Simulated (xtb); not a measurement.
**A workflow on C3HBrO (SMILES O=c1cc1Br)**

Aim: an optimisation with harmonic vibrations (singlet C3HBrO, GFN1-xTB), then an optimisation with harmonic vibrations (singlet C3BrO−, GFN1-xTB) of C3HBrO and its partners. 

The calculation is run with xtb 6.7.1 later snapshot.

**1. The structure to begin with**

The species is C3HBrO (6 atoms), meant as a singlet with charge 0. SMILES: `O=c1cc1Br`. The coordinates come from a GFN2-xTB relaxation. The run starts from this shape.

Bond lengths: O1–C2 1.184 Å, C2–C3 1.433 Å, C2–C4 1.442 Å, C3–C4 1.352 Å, C4–Br5 1.849 Å, C3–H6 1.067 Å. Angles: O1–C2–C3 153.2°, O1–C2–C4 150.7°, C3–C2–C4 56.1°, C2–C3–C4 62.3°, C2–C4–C3 61.6°, C2–C4–Br5 155.8°, C3–C4–Br5 142.6°, C2–C3–H6 151.7°, C4–C3–H6 145.9°.

**2. An optimisation with harmonic vibrations at GFN1-xTB (run 1)**

Contents of .CHRG:

```
0
```

Contents of .UHF:

```
0
```

Contents of input.xyz:

```xyz
6
start
O      0.17434000    -2.11289000    -0.05609000
C      0.11318000    -0.93408000     0.03279000
C      0.39279000     0.31635000     0.67421000
C     -0.32837000     0.34432000    -0.46872000
Br    -1.18062000     1.49266000    -1.64128000
H      0.82869000     0.89364000     1.45909000
```

Started as:

```sh
$ xtb input.xyz --gfn 1 --ohess > input.out
```

What it wrote:

```text
* xtb version 6.7.1
[...]
          :  # basis functions                  28          :
[...]
          :  # electrons                        26          :
[...]
          :  Hamiltonian                  GFN1-xTB          :
[...]
          :  net charge                          0          :
          :  unpaired electrons                  0          :
[...]
   *** convergence criteria satisfied after 11 iterations ***
[...]
   *** GEOMETRY OPTIMIZATION CONVERGED AFTER 9 ITERATIONS ***
[...]
   *** convergence criteria satisfied after 3 iterations ***
[...]
         ::                     SUMMARY                     ::
         :::::::::::::::::::::::::::::::::::::::::::::::::::::
         :: total energy             -15.354922705167 Eh    ::
         :: gradient norm              0.000710225647 Eh/a0 ::
         :: HOMO-LUMO gap              3.426681422434 eV    ::
         ::.................................................::
         :: SCC energy               -15.523210649020 Eh    ::
         :: -> electrostatic           0.053228864076 Eh    ::
         :: repulsion energy           0.170317858347 Eh    ::
         :: dispersion energy         -0.002029914492 Eh    ::
         :: halogen bond corr.        -0.000000000001 Eh    ::
         :: add. restraining           0.000000000000 Eh    ::
         :: total charge              -0.000000000000 e     ::
         :::::::::::::::::::::::::::::::::::::::::::::::::::::
[...]
        13        2.0000           -0.4390045             -11.9459 (HOMO)
        14                         -0.3130762              -8.5192 (LUMO)
[...]
 projected vibrational frequencies (cm⁻¹)
eigval :       -0.00    -0.00    -0.00     0.00     0.00     0.00
Molecule has the following symmetry elements: (sigma)
It seems to be the Cs point group
eigval :      182.47   249.19   429.58   536.17   541.60   730.64
eigval :      819.88  1020.54  1064.76  1615.48  2085.10  3172.52
 reduced masses (amu)
    1:     30.62    2:      5.89    3:     14.02    4:     13.85    5:     18.47    6:     13.51
    7:     12.20    8:      4.87    9:      6.31   10:      9.63   11:     11.87   12:      1.44
[...]
         ::                  THERMODYNAMIC                  ::
         :::::::::::::::::::::::::::::::::::::::::::::::::::::
         :: total free energy         -15.356009579653 Eh   ::
         ::.................................................::
         :: total energy              -15.354922705167 Eh   ::
         :: zero point energy           0.028358456646 Eh   ::
         :: G(RRHO) w/o ZPVE           -0.029445331132 Eh   ::
         :: G(RRHO) contrib.           -0.001086874486 Eh   ::
         :::::::::::::::::::::::::::::::::::::::::::::::::::::
[...]
          | TOTAL ENERGY              -15.354922705167 Eh   |
          | TOTAL ENTHALPY            -15.320795793380 Eh   |
          | TOTAL FREE ENERGY         -15.356009579653 Eh   |
          | GRADIENT NORM               0.000710226799 Eh/α |
[...]
```

Standard error:

```text
normal termination of xtb
```

It also wrote vibspectrum:

```text
$vibrational spectrum
#  mode     symmetry     wave number   IR intensity    selection rules
#                         cm**(-1)      (km*mol⁻¹)        IR
     1                      -0.00         0.00000          -
     2                      -0.00         0.00000          -
     3                      -0.00         0.00000          -
     4                       0.00         0.00000          -
     5                       0.00         0.00000          -
     6                       0.00         0.00000          -
     7        a            182.47         6.61337         YES
     8        a            249.19         0.88762         YES
     9        a            429.58         0.68130         YES
    10        a            536.17        32.81577         YES
    11        a            541.60        46.16723         YES
    12        a            730.64        52.74630         YES
    13        a            819.88         5.34880         YES
    14        a           1020.54         8.26696         YES
    15        a           1064.76        27.37666         YES
    16        a           1615.48       215.99235         YES
    17        a           2085.10       992.26995         YES
    18        a           3172.52         1.48495         YES
$end
```

Run time: 0.17 s. Hardware: 1 thread of Arm Neoverse V1, shared host.

**3. C3BrO−: an optimisation with harmonic vibrations at GFN1-xTB (run 2)**

input.xyz, as its differences from that of step 2:

```diff
@@ -1,3 +1,3 @@
-6
-start
+5
+
 O      0.17434000    -2.11289000    -0.05609000
@@ -7,2 +7 @@
 Br    -1.18062000     1.49266000    -1.64128000
-H      0.82869000     0.89364000     1.45909000
```

Started as:

```sh
$ xtb input.xyz --ohess --chrg -1 --gfn 1 | tee xtb.out
```

What it wrote (excerpt; [...] marks lines left out):

```text
* xtb version 6.7.1
[...]
          :  # basis functions                  26          :
[...]
          :  # electrons                        26          :
[...]
          :  Hamiltonian                  GFN1-xTB          :
[...]
          :  net charge                         -1          :
          :  unpaired electrons                  0          :
[...]
   *** convergence criteria satisfied after 12 iterations ***
[...]
   *** GEOMETRY OPTIMIZATION CONVERGED AFTER 7 ITERATIONS ***
[...]
   *** convergence criteria satisfied after 3 iterations ***
[...]
         ::                     SUMMARY                     ::
         :::::::::::::::::::::::::::::::::::::::::::::::::::::
         :: total energy             -15.009896760863 Eh    ::
         :: gradient norm              0.000538902802 Eh/a0 ::
         :: HOMO-LUMO gap              2.816750460685 eV    ::
         ::.................................................::
         :: SCC energy               -15.141871247377 Eh    ::
         :: -> electrostatic           0.180502142533 Eh    ::
         :: repulsion energy           0.133695062219 Eh    ::
         :: dispersion energy         -0.001720575700 Eh    ::
         :: halogen bond corr.        -0.000000000005 Eh    ::
         :: add. restraining           0.000000000000 Eh    ::
         :: total charge              -1.000000000000 e     ::
         :::::::::::::::::::::::::::::::::::::::::::::::::::::
[...]
        13        2.0000           -0.1394607              -3.7949 (HOMO)
        14                         -0.0359471              -0.9782 (LUMO)
[...]
 projected vibrational frequencies (cm⁻¹)
eigval :       -0.00    -0.00    -0.00     0.00     0.00     0.00
eigval :      177.47   281.73   422.56   554.60   557.86   881.56
eigval :     1138.90  1508.92  1983.97
 reduced masses (amu)
    1:     30.77    2:     20.79    3:     15.76    4:     16.10    5:     16.51    6:     39.79
    7:     15.91    8:     12.38    9:     16.10   10:     12.39   11:     12.90   12:     13.00
   13:     12.43   14:     12.33   15:     12.49
 IR intensities (km·mol⁻¹)
[...]
          | TOTAL ENERGY              -15.009896760863 Eh   |
          | TOTAL ENTHALPY            -14.987232013304 Eh   |
          | TOTAL FREE ENERGY         -15.022104773087 Eh   |
          | GRADIENT NORM               0.000538903048 Eh/α |
[...]
```

Standard error:

```text
normal termination of xtb
```

It also wrote vibspectrum:

```text
$vibrational spectrum
#  mode     symmetry     wave number   IR intensity    selection rules
#                         cm**(-1)      (km*mol⁻¹)        IR
     1                      -0.00         0.00000          -
     2                      -0.00         0.00000          -
     3                      -0.00         0.00000          -
     4                       0.00         0.00000          -
     5                       0.00         0.00000          -
     6                       0.00         0.00000          -
     7        a            177.47         2.14066         YES
     8        a            281.73        32.43575         YES
     9        a            422.56        11.79005         YES
    10        a            554.60        70.10682         YES
    11        a            557.86        48.31737         YES
    12        a            881.56         2.74913         YES
    13        a           1138.90        51.14387         YES
    14        a           1508.92       224.01108         YES
    15        a           1983.97       871.61646         YES
$end
```

It also wrote xtbopt.xyz:

```text
5
 energy: -15.009896760863 gnorm: 0.000538902802 xtb: 6.7.1
O            0.13307007926703       -2.11082117667920       -0.12240680589761
C            0.11015619709648       -0.89253561446245        0.03625259441303
C            0.43474877624975        0.33062328780530        0.74234893652223
C           -0.30239198332340        0.34184404345705       -0.42727929209496
Br          -1.20427284155436        1.43725125228545       -1.68800098059665
```

Run time: 0.12 s. Hardware: 1 thread of Arm Neoverse V1, shared host.

**4. What came out**

```
                                    quantity         value
    run 1, GFN1-xTB: total energy at the end  -15.35492 Eh
              run 1, GFN1-xTB: dipole moment        4.10 D
                run 1, GFN1-xTB: HOMO energy     -11.95 eV
                run 1, GFN1-xTB: LUMO energy      -8.52 eV
              run 1, GFN1-xTB: HOMO–LUMO gap       3.43 eV
          run 1, GFN1-xTB: dispersion energy  -5.33 kJ/mol
 run 1, GFN1-xTB: lowest harmonic wavenumber      182 cm⁻¹
run 1, GFN1-xTB: highest harmonic wavenumber     3173 cm⁻¹
          run 1, GFN1-xTB: zero-point energy   74.5 kJ/mol
             C3BrO−: total energy at the end  -15.00990 Eh
                         C3BrO−: HOMO energy      -3.79 eV
                         C3BrO−: LUMO energy      -0.98 eV
                       C3BrO−: HOMO–LUMO gap       2.82 eV
                   C3BrO−: dispersion energy  -4.52 kJ/mol
          C3BrO−: lowest harmonic wavenumber      177 cm⁻¹
         C3BrO−: highest harmonic wavenumber     1984 cm⁻¹
                   C3BrO−: zero-point energy   44.9 kJ/mol
```

What this shows: All 12 modes (run 1, GFN1-xTB) are real, so the shape is a minimum at this level. Mulliken charges (run 1, GFN1-xTB) run from -0.48 on O1 to +0.41 on C2. All 9 modes (C3BrO−) are real, so the shape is a minimum at this level.
